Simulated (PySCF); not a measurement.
# SnCl2 (SMILES [Cl][Sn][Cl]): MP2/ma-def2-TZVP (core potential)

What is the vertical singlet–triplet gap of SnCl2 at MP2/ma-def2-TZVP (core potential)? The job is set up through a Python script.

The results are computed with PySCF 2.14.0.

### Step 1. The molecule

SnCl2 has 3 atoms, charge 0, and is taken as a singlet. SMILES: `[Cl][Sn][Cl]`. The shape comes from GFN2-xTB, which is rough for such elements, and wasn't checked as a minimum.

Bond lengths: Sn1–Cl2 2.378 Å, Sn1–Cl3 2.377 Å. Angles: Cl2–Sn1–Cl3 99.5°.

### Step 2. The energy at MP2/ma-def2-TZVP (core potential)

Input file input.py:

```python
from pyscf import gto, mp

mol = gto.M(
    atom='''
Sn   0.004910  -0.007160  -1.023740
Cl   1.812600  -0.019020   0.521020
Cl  -1.817510   0.026180   0.502720
''',
    charge=0,
    max_memory=1860,
    basis='ma-def2-tzvp',
    verbose=3,
    ecp={'Sn': 'def2-svp'},
)

myscf = mol.RHF()
myscf.conv_tol = 1e-10
myscf.kernel()
if not myscf.converged:
    myscf = myscf.newton().run(myscf.mo_coeff, myscf.mo_occ)

pt = mp.MP2(myscf, frozen=14).run()
e_tot = pt.e_tot
print(f'total energy: {e_tot:.8f} hartree')
```

Run with:

```bash
OMP_NUM_THREADS=1 python input.py
```

The program printed:

```text
converged SCF energy = -1132.49724499426
E(RMP2) = -1133.16742056399  E_corr = -0.670175569728561
E(SCS-RMP2) = -1133.12814729666  E_corr = -0.630902302396075
total energy: -1133.16742056 hartree
```

Run time: 7.8 s. Hardware: 1 thread of Arm Neoverse V1, shared host; peak memory 0.57 GiB.

### Step 3. The triplet

Input file input.py:

```python
from pyscf import gto, mp

mol = gto.Mole()
mol.atom = [
    ('Sn', (0.004910, -0.007160, -1.023740)),
    ('Cl', (1.812600, -0.019020, 0.521020)),
    ('Cl', (-1.817510, 0.026180, 0.502720)),
]
mol.max_memory = 1860
mol.basis = 'ma-def2-tzvp'
mol.spin = 2
mol.ecp = {'Sn': 'def2-svp'}
mol.verbose = 3
mol.charge = 0
mol.build()

mf = mol.UHF()
mf.conv_tol = 1e-10
mf.kernel()
if not mf.converged:
    mf = mf.newton().run(mf.mo_coeff, mf.mo_occ)

pt = mp.MP2(mf, frozen=14).run()
e_tot = pt.e_tot
print('Final energy', e_tot)
```

Run with:

```bash
OMP_NUM_THREADS=1 python input.py
```

The program printed:

```text
WARN: HOMO -0.496886506733972 >= LUMO -0.690125531649018

converged SCF energy = -1132.41515483928  <S^2> = 2.014291  2S+1 = 3.0095123
E(UMP2) = -1133.05467285504  E_corr = -0.63951801576146
E(SCS-UMP2) = -1133.01343706734  E_corr = -0.598282228065621
Final energy -1133.0546728550387
```

Run time: 16 s. Hardware: 1 thread of Arm Neoverse V1, shared host; peak memory 0.6 GiB.

### Step 4. Summary of results

Level: MP2/ma-def2-TZVP (core potential), 14 core orbitals frozen.

```
                                                           quantity           value
                                              singlet: total energy  -1133.16742 Eh
                      singlet: dipole moment (Hartree–Fock density)          3.52 D
                       singlet: HOMO energy (Hartree–Fock orbitals)       -10.33 eV
                       singlet: LUMO energy (Hartree–Fock orbitals)        -0.56 eV
                     singlet: HOMO–LUMO gap (Hartree–Fock orbitals)         9.78 eV
              singlet: correlation energy (14 core orbitals frozen)      -670.2 mEh
                                              triplet: total energy  -1133.05467 Eh
                      triplet: dipole moment (Hartree–Fock density)          3.40 D
triplet: HOMO energy (Hartree–Fock orbitals) (highest over α and β)        -8.07 eV
 triplet: LUMO energy (Hartree–Fock orbitals) (lowest over α and β)        -2.40 eV
              triplet: correlation energy (14 core orbitals frozen)      -639.5 mEh
                         triplet: ⟨S²⟩ of the reference determinant           2.014
                   vertical energy of the triplet above the singlet        3.068 eV
```

What this shows: At this shape the triplet lies 3.07 eV (296 kJ/mol) above the singlet.
